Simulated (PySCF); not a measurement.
**La(Cp)(COT): forces at shaken geometries**

Aim: move all atoms of relaxed La(Cp)(COT) at random and read energies and forces. The structure is generated, not taken from experiment.

Method: TPSS, La lcecp-1-SVP with ECP46, C def2-SVP, H def2-SVP; scalar-relativistic core potentials, no spin–orbit coupling; program: PySCF 2.14.0.

2 further runs of the same task are left out: 2 for a known fault of the program. Runs told in other sessions of the task aren't counted.

## Step 1: Starting geometry

27 atoms, charge 0, spin multiplicity 1.

Bond lengths: La1–C2 2.856 Å, La1–C3 2.855 Å, La1–C4 2.855 Å, La1–C5 2.855 Å, La1–C6 2.855 Å, La1–C12 2.734 Å, La1–C13 2.734 Å, La1–C14 2.734 Å, La1–C15 2.734 Å, La1–C16 2.734 Å, La1–C17 2.734 Å, La1–C18 2.734 Å, La1–C19 2.734 Å, C2–C3 1.426 Å, C2–C6 1.426 Å, C2–H7 1.094 Å, C3–C4 1.426 Å, C3–H8 1.094 Å and more. Angles: C2–La1–C3 28.9°, C2–La1–C4 47.6°, C2–La1–C5 47.6°, C2–La1–C6 28.9°, C2–La1–C12 111.9°, C2–La1–C13 117.3°, C2–La1–C14 131.5°, C2–La1–C15 150.1°, C2–La1–C16 162.2°, C2–La1–C17 150.1°, C2–La1–C18 131.5°, C2–La1–C19 117.3°, C3–La1–C4 28.9°, C3–La1–C5 47.7°, C3–La1–C6 47.7°, C3–La1–C12 125.0°, C3–La1–C13 142.6°, C3–La1–C14 159.7° and more.

Coordinates:

```xyz
27
C13H13La
La    0.00023    0.00000    0.08715
C     1.21296    0.00000    2.67269
C     0.37489    1.15348    2.67221
C    -0.98091    0.71281    2.67163
C    -0.98091   -0.71281    2.67163
C     0.37489   -1.15348    2.67221
H     2.30618    0.00000    2.71097
H     0.71259    2.19325    2.71039
H    -1.86549    1.35527    2.70869
H    -1.86549   -1.35527    2.70869
H     0.71259   -2.19325    2.71039
C     1.86256    0.00000   -1.91407
C     1.31711   -1.31723   -1.91404
C    -0.00008   -1.86266   -1.91396
C    -1.31732   -1.31721   -1.91373
C    -1.86273    0.00000   -1.91390
C    -1.31732    1.31721   -1.91373
C    -0.00008    1.86266   -1.91396
C     1.31711    1.31723   -1.91404
H     2.95797    0.00000   -1.86002
H     2.09168   -2.09179   -1.86002
H    -0.00009   -2.95807   -1.85979
H    -2.09189   -2.09177   -1.85973
H    -2.95815    0.00000   -1.85967
H    -2.09189    2.09177   -1.85973
H    -0.00009    2.95807   -1.85979
H     2.09168    2.09179   -1.86002
```

Formal oxidation states: La +3. Ligands: Cp is cyclopentadienyl, COT is cyclooctatetraene. The 4f shell is empty and lies in the core potential. An earlier session relaxed this geometry at TPSS, La lcecp-1-SVP with ECP46, C def2-SVP, H def2-SVP (singlet, point group Cs).

Its energy there is -534.622035 Eh.

## Step 2: Atoms moved at random, σ = 0.06 Å

Input file run.py (the lines that set the calculation):

```python
mol = gto.M(atom='''
La    -0.01145    -0.05175     0.03752
C      1.21277     0.04594     2.69333
C      0.38956     1.12902     2.70677
C     -1.04430     0.69533     2.73774
C     -1.00053    -0.56912     2.67764
C      0.33534    -1.01456     2.78684
H      2.42439    -0.00975     2.66142
H      0.73098     2.14248     2.76434
H     -1.78507     1.47435     2.74339
H     -1.88477    -1.25533     2.75120
H      0.65272    -2.25770     2.63360
C      1.88201    -0.06697    -1.94180
C      1.34640    -1.36917    -1.79172
C     -0.03407    -1.96102    -1.90015
C     -1.38315    -1.39290    -1.87973
C     -1.87444    -0.06789    -1.93291
C     -1.19932     1.29647    -1.98613
C      0.01382     1.88377    -1.96700
C      1.32472     1.29974    -1.83993
H      2.91432    -0.02463    -1.89832
H      2.05274    -2.11749    -1.84289
H      0.11229    -2.90131    -1.95703
H     -2.12380    -2.14703    -1.93049
H     -3.04784     0.06432    -1.96193
H     -1.99317     2.15673    -1.87809
H     -0.08879     2.97152    -1.85106
H      2.07864     2.04694    -1.82815''',
    basis={'La': 'lcecp-1-SVP', 'C': 'def2-SVP', 'H': 'def2-SVP'},
    ecp={'La': 'lcecp-1-SVP'},
    charge=0, spin=0)
mf = dft.RKS(mol, xc='TPSS')
mf.grids.atom_grid = (50, 194)  # f atoms: unpruned, at least (60, 302)
mf = mf.density_fit()  # fitting sets: La AutoAux, C def2-universal-JKFIT, H def2-universal-JKFIT
mf.conv_tol = 1e-08; mf.max_cycle = 55
mf.kernel(dm0)  # dm0: the density of the relaxed state
```

Command:

```sh
> OMP_NUM_THREADS=8 python run.py
```

Standard output:

```text
init E= -534.447226759096
  HOMO = -0.216728830423756  LUMO = -0.104644514719283  gap/eV = 3.04997
cycle= 1 E= -534.459165390207  delta_E= -0.0119  |g|= 0.315  |ddm|= 1.48
  HOMO = -0.149903688875014  LUMO = -0.0464350244341176  gap/eV = 2.81553
cycle= 2 E= -534.372698433333  delta_E= 0.0865  |g|= 0.62  |ddm|= 1.64
  HOMO = -0.174258272019733  LUMO = -0.0562694403990065  gap/eV = 3.21064
cycle= 3 E= -534.488552748206  delta_E= -0.116  |g|= 0.0963  |ddm|= 1.03
  HOMO = -0.17698752040255  LUMO = -0.0597318545654204  gap/eV = 3.19069
cycle= 4 E= -534.490547037422  delta_E= -0.00199  |g|= 0.0465  |ddm|= 0.199
  HOMO = -0.176813998200228  LUMO = -0.0592074597058083  gap/eV = 3.20024
cycle= 5 E= -534.491189377198  delta_E= -0.000642  |g|= 0.0117  |ddm|= 0.093
  HOMO = -0.176278125512465  LUMO = -0.0587908709076039  gap/eV = 3.19699
cycle= 6 E= -534.491224194597  delta_E= -3.48e-05  |g|= 0.00492  |ddm|= 0.0276
  HOMO = -0.176408775263364  LUMO = -0.0589065883809461  gap/eV = 3.19740
cycle= 7 E= -534.491230935619  delta_E= -6.74e-06  |g|= 0.00102  |ddm|= 0.00878
  HOMO = -0.176468780085552  LUMO = -0.0589570129842336  gap/eV = 3.19766
cycle= 8 E= -534.49123120405  delta_E= -2.68e-07  |g|= 0.000259  |ddm|= 0.00169
  HOMO = -0.176463818175041  LUMO = -0.0589531854313528  gap/eV = 3.19763
cycle= 9 E= -534.491231218109  delta_E= -1.41e-08  |g|= 0.000129  |ddm|= 0.000601
  HOMO = -0.176459253961778  LUMO = -0.0589476342739204  gap/eV = 3.19765
cycle= 10 E= -534.491231222491  delta_E= -4.38e-09  |g|= 4.41e-05  |ddm|= 0.000282
  HOMO = -0.176462107474425  LUMO = -0.0589498086585554  gap/eV = 3.19767
Extra cycle  E= -534.491231218728  delta_E= 3.76e-09  |g|= 0.000116  |ddm|= 0.000266
converged SCF energy = -534.491231218728
```

It took 20 s on 8 threads of Intel Xeon 6975P-C (Granite Rapids), shared host.

It gives: E = -534.491231 Eh (+3.559 eV from the relaxed state), HOMO -4.80 eV, LUMO -1.60 eV, Mulliken charge on La1 +0.73 e, largest force component 9.461 eV/Å. The large-core potential holds the 4f shell empty.

```tsv
atom	Fx	Fy	Fz (eV/Å)
La1	-0.042	0.270	1.294
C2	4.221	-1.036	0.133
C3	-2.276	2.602	-0.321
C4	3.007	9.461	-0.436
C5	-2.013	-9.236	0.652
C6	1.100	-7.011	-1.679
H7	-3.010	0.244	0.192
H8	0.088	0.979	0.042
H9	-0.919	-0.006	0.116
H10	0.658	0.334	-0.169
H11	-0.889	3.577	0.678
C12	-3.049	1.633	0.742
C13	-3.686	1.406	-1.310
C14	0.120	8.790	0.837
C15	2.528	0.067	-0.682
C16	-0.854	2.585	-0.270
C17	-5.928	-1.073	0.439
C18	2.834	-0.154	0.569
C19	-0.331	-1.458	-0.841
H20	2.575	-0.034	0.119
H21	1.893	-1.932	0.097
H22	0.151	-7.481	-0.183
H23	-1.103	-0.976	0.139
H24	2.305	-0.421	0.187
H25	0.855	-1.857	-0.356
H26	0.658	-0.038	-0.126
H27	1.104	0.768	0.137
```

## Step 3: Atoms moved at random, σ = 0.1 Å

Input file run.py (the lines that set the calculation):

```python
mol = gto.M(atom='''
La     0.19361    -0.12813     0.23602
C      1.13920    -0.08026     2.55488
C      0.35763     1.09541     2.64403
C     -0.95451     0.54639     2.62065
C     -1.15418    -0.69485     2.71810
C      0.58953    -1.12629     2.65914
H      2.33761    -0.03728     2.73933
H      0.90601     2.29781     2.70231
H     -1.72492     1.35830     2.87370
H     -1.76817    -1.32274     2.66608
H      0.58947    -2.10873     2.77629
C      1.77110    -0.03306    -2.18517
C      1.22521    -1.23284    -2.07859
C      0.17958    -1.89987    -1.92178
C     -1.38803    -1.23769    -1.87265
C     -1.73417     0.03502    -2.11835
C     -1.31885     1.14240    -2.03357
C     -0.29216     1.87372    -1.78749
C      1.45013     1.36190    -1.82612
H      2.99731     0.03344    -1.78726
H      2.14791    -2.01752    -1.82370
H     -0.14865    -2.99692    -1.82858
H     -2.32790    -2.17016    -1.70455
H     -3.04369     0.10930    -1.98790
H     -2.14021     2.12447    -1.88858
H     -0.06313     2.83861    -1.66785
H      2.17427     2.26956    -1.87190''',
    basis={'La': 'lcecp-1-SVP', 'C': 'def2-SVP', 'H': 'def2-SVP'},
    ecp={'La': 'lcecp-1-SVP'},
    charge=0, spin=0)
mf = dft.RKS(mol, xc='TPSS')
mf.grids.atom_grid = (50, 194)  # f atoms: unpruned, at least (60, 302)
mf = mf.density_fit()  # fitting sets: La AutoAux, C def2-universal-JKFIT, H def2-universal-JKFIT
mf.conv_tol = 1e-08; mf.max_cycle = 55
mf.kernel(dm0)  # dm0: the density of the relaxed state
```

Command:

```sh
> OMP_NUM_THREADS=8 python run.py
```

Standard output:

```text
init E= -533.643007405371
  HOMO = -0.411692046853783  LUMO = -0.322208203271453  gap/eV = 2.43498
cycle= 1 E= -533.745966417002  delta_E= -0.103  |g|= 0.895  |ddm|= 4.01
  HOMO = -0.0422515662841774  LUMO = -0.0351574340618325  gap/eV = 0.19304
cycle= 2 E= -531.633409654662  delta_E= 2.11  |g|= 2.45  |ddm|= 6.16
  HOMO = -0.129154239226934  LUMO = -0.0442253207667775  gap/eV = 2.31103
cycle= 3 E= -533.873821174788  delta_E= -2.24  |g|= 0.614  |ddm|= 5.34
  HOMO = -0.143315229905676  LUMO = -0.0742243072524173  gap/eV = 1.88006
cycle= 4 E= -533.977329114179  delta_E= -0.104  |g|= 0.278  |ddm|= 1.63
  HOMO = -0.144033560015933  LUMO = -0.072446242829948  gap/eV = 1.94799
cycle= 5 E= -533.993522239552  delta_E= -0.0162  |g|= 0.157  |ddm|= 0.654
  HOMO = -0.142468763656074  LUMO = -0.0678365967555003  gap/eV = 2.03084
cycle= 6 E= -534.000420805131  delta_E= -0.0069  |g|= 0.0462  |ddm|= 0.311
  HOMO = -0.142375388093262  LUMO = -0.0681879433642368  gap/eV = 2.01874
cycle= 7 E= -534.000865099586  delta_E= -0.000444  |g|= 0.0274  |ddm|= 0.122
  HOMO = -0.143169329912984  LUMO = -0.0679699539410378  gap/eV = 2.04628
cycle= 8 E= -534.001089797222  delta_E= -0.000225  |g|= 0.00753  |ddm|= 0.0505
  HOMO = -0.143281882427853  LUMO = -0.0680521412342208  gap/eV = 2.04711
cycle= 9 E= -534.001100720266  delta_E= -1.09e-05  |g|= 0.00465  |ddm|= 0.0203
  HOMO = -0.143304989892055  LUMO = -0.0680329541571865  gap/eV = 2.04826
cycle= 10 E= -534.001107152957  delta_E= -6.43e-06  |g|= 0.00119  |ddm|= 0.0105
  HOMO = -0.143307914561984  LUMO = -0.0680186647566627  gap/eV = 2.04872
cycle= 11 E= -534.001107540307  delta_E= -3.87e-07  |g|= 0.000424  |ddm|= 0.00255
  HOMO = -0.143301868043398  LUMO = -0.0680306868496155  gap/eV = 2.04823
cycle= 12 E= -534.00110758878  delta_E= -4.85e-08  |g|= 0.000178  |ddm|= 0.000901
  HOMO = -0.143301980919592  LUMO = -0.0680290920060989  gap/eV = 2.04828
cycle= 13 E= -534.001107596891  delta_E= -8.11e-09  |g|= 6.18e-05  |ddm|= 0.000315
  HOMO = -0.143299479546469  LUMO = -0.068028617096738  gap/eV = 2.04822
Extra cycle  E= -534.001107591315  delta_E= 5.58e-09  |g|= 0.000151  |ddm|= 0.000301
converged SCF energy = -534.001107591315
```

It took 23 s on 8 threads of Intel Xeon 6975P-C (Granite Rapids), shared host.

Read off: E = -534.001108 Eh (+16.896 eV from the relaxed state), HOMO -3.90 eV, LUMO -1.85 eV, Mulliken charge on La1 +0.79 e, largest force component 17.355 eV/Å. The large-core potential holds the 4f shell empty.

```tsv
atom	Fx	Fy	Fz (eV/Å)
La1	-0.880	0.666	-4.228
C2	12.564	12.363	2.352
C3	2.258	3.300	-0.653
C4	-2.395	10.980	1.991
C5	13.772	1.880	0.037
C6	-12.368	-9.602	0.782
H7	-2.268	0.210	-0.874
H8	-2.304	-3.860	-0.264
H9	0.183	-0.993	-0.956
H10	-10.203	-9.746	-0.439
H11	1.406	-4.624	0.463
C12	6.251	7.833	2.884
C13	9.160	-2.979	0.471
C14	-14.603	-4.160	1.449
C15	2.423	-7.304	0.714
C16	-12.274	-13.243	-0.051
C17	-0.679	17.355	1.172
C18	11.610	-1.933	0.477
C19	-4.678	-0.166	-0.656
H20	-2.710	-0.906	-1.777
H21	-1.660	1.440	-0.999
H22	1.767	1.293	-0.226
H23	3.069	2.930	-0.727
H24	3.250	-0.637	-0.718
H25	0.929	-2.673	-0.699
H26	-0.552	4.333	0.416
H27	-1.068	-1.757	0.062
```

## Step 4: Atoms moved at random, σ = 0.03 Å

Input file run.py (the lines that set the calculation):

```python
mol = gto.M(atom='''
La     0.01599     0.01146     0.04701
C      1.19637     0.03027     2.65688
C      0.41950     1.17281     2.69519
C     -1.01916     0.64960     2.71616
C     -0.99367    -0.75176     2.66688
C      0.42496    -1.11409     2.67635
H      2.28874    -0.01376     2.69630
H      0.66551     2.14661     2.72378
H     -1.86267     1.39972     2.73147
H     -1.87662    -1.34428     2.73840
H      0.67985    -2.20987     2.70270
C      1.85975    -0.02996    -1.97293
C      1.32072    -1.27920    -1.88863
C     -0.00152    -1.86826    -1.89681
C     -1.34089    -1.27931    -1.92053
C     -1.87873     0.04521    -1.87929
C     -1.28361     1.30752    -1.91547
C      0.05170     1.85319    -1.91254
C      1.31025     1.31317    -1.91986
H      2.94177     0.00171    -1.87364
H      2.09805    -2.07503    -1.84013
H      0.03962    -2.94671    -1.88471
H     -2.09292    -2.06139    -1.81389
H     -2.97288     0.01640    -1.84216
H     -2.11414     2.06292    -1.90754
H      0.00514     2.91221    -1.85535
H      2.11888     2.05081    -1.92115''',
    basis={'La': 'lcecp-1-SVP', 'C': 'def2-SVP', 'H': 'def2-SVP'},
    ecp={'La': 'lcecp-1-SVP'},
    charge=0, spin=0)
mf = dft.RKS(mol, xc='TPSS')
mf.grids.atom_grid = (50, 194)  # f atoms: unpruned, at least (60, 302)
mf = mf.density_fit()  # fitting sets: La AutoAux, C def2-universal-JKFIT, H def2-universal-JKFIT
mf.conv_tol = 1e-08; mf.max_cycle = 55
mf.kernel(dm0)  # dm0: the density of the relaxed state
```

Command:

```sh
> OMP_NUM_THREADS=8 python run.py
```

Standard output:

```text
init E= -534.618333737875
  HOMO = -0.170754413560893  LUMO = -0.0551578651871374  gap/eV = 3.14554
cycle= 1 E= -534.576819480663  delta_E= 0.0415  |g|= 0.164  |ddm|= 0.715
  HOMO = -0.175498440153015  LUMO = -0.0572697815037699  gap/eV = 3.21717
cycle= 2 E= -534.54372308901  delta_E= 0.0331  |g|= 0.369  |ddm|= 0.838
  HOMO = -0.173595385686683  LUMO = -0.0564940173552255  gap/eV = 3.18649
cycle= 3 E= -534.584102881931  delta_E= -0.0404  |g|= 0.0534  |ddm|= 0.638
  HOMO = -0.173656703978692  LUMO = -0.0567528312990131  gap/eV = 3.18112
cycle= 4 E= -534.584828298236  delta_E= -0.000725  |g|= 0.0192  |ddm|= 0.112
  HOMO = -0.17381450751858  LUMO = -0.0568027549951271  gap/eV = 3.18405
cycle= 5 E= -534.584932859682  delta_E= -0.000105  |g|= 0.00419  |ddm|= 0.0327
  HOMO = -0.173719245390618  LUMO = -0.0567176309981949  gap/eV = 3.18378
cycle= 6 E= -534.58493737581  delta_E= -4.52e-06  |g|= 0.00154  |ddm|= 0.0079
  HOMO = -0.173694999644461  LUMO = -0.0566998832880614  gap/eV = 3.18360
cycle= 7 E= -534.584937982019  delta_E= -6.06e-07  |g|= 0.000482  |ddm|= 0.00261
  HOMO = -0.173714737393405  LUMO = -0.0567166235831689  gap/eV = 3.18368
cycle= 8 E= -534.584938042115  delta_E= -6.01e-08  |g|= 0.000134  |ddm|= 0.000829
  HOMO = -0.173715927921318  LUMO = -0.0567185707715812  gap/eV = 3.18366
cycle= 9 E= -534.584938045721  delta_E= -3.61e-09  |g|= 7.82e-05  |ddm|= 0.000351
  HOMO = -0.173712846855338  LUMO = -0.0567143628532865  gap/eV = 3.18369
Extra cycle  E= -534.584938034918  delta_E= 1.08e-08  |g|= 0.0002  |ddm|= 0.000475
converged SCF energy = -534.584938034918
```

Run time: 19 s. Hardware: 8 threads of Intel Xeon 6975P-C (Granite Rapids), shared host.

Read off: E = -534.584938 Eh (+1.009 eV from the relaxed state), HOMO -4.73 eV, LUMO -1.54 eV, Mulliken charge on La1 +0.70 e, largest force component 4.778 eV/Å. The large-core potential holds the 4f shell empty.

```tsv
atom	Fx	Fy	Fz (eV/Å)
La1	-0.089	-0.026	0.991
C2	2.431	-0.164	0.322
C3	-4.778	-3.971	-0.360
C4	1.669	2.930	-0.391
C5	1.786	1.151	0.231
C6	-2.597	-2.973	-0.361
H7	0.120	0.156	-0.048
H8	1.149	3.765	0.172
H9	0.465	-1.056	0.066
H10	-0.592	-0.950	-0.008
H11	0.413	1.091	-0.013
C12	0.213	2.961	0.501
C13	-0.825	-3.332	-0.428
C14	-0.407	1.852	-0.182
C15	1.177	-0.780	0.381
C16	0.292	-1.847	-0.447
C17	-0.617	1.724	-0.009
C18	-2.750	-0.488	-0.220
C19	2.391	-1.313	-0.435
H20	0.362	-0.080	-0.125
H21	-0.348	0.309	0.024
H22	-0.247	-0.535	0.120
H23	-0.289	-0.108	-0.095
H24	-0.012	0.273	0.058
H25	0.958	-0.061	0.113
H26	0.141	1.320	0.018
H27	-0.020	0.152	0.124
```

## Step 5: The displacements side by side

| σ (Å) | energy rise (eV) | harmonic estimate −½ F·u (eV) | largest force component (eV/Å) |
| --- | --- | --- | --- |
| 0.06 | 3.559 | 3.565 | 9.46 |
| 0.1 | 16.896 | 15.775 | 17.36 |
| 0.03 | 1.009 | 1.012 | 4.78 |

Every displacement raises the energy. For a harmonic well the rise equals −½ F·u; the two differ by at most 7 % here (a move with σ = 0.1 Å), from anharmonicity, the grid and the small forces left at the relaxed point. The largest moves cost over 1 eV, far outside the harmonic range, so agreement there can come from errors that cancel between squeezed and stretched bonds. These are double-zeta-type bases without diffuse functions. Spin–orbit coupling is left out. The core potential fixes the 4f count, so no charge can pass from the ligands into that shell.
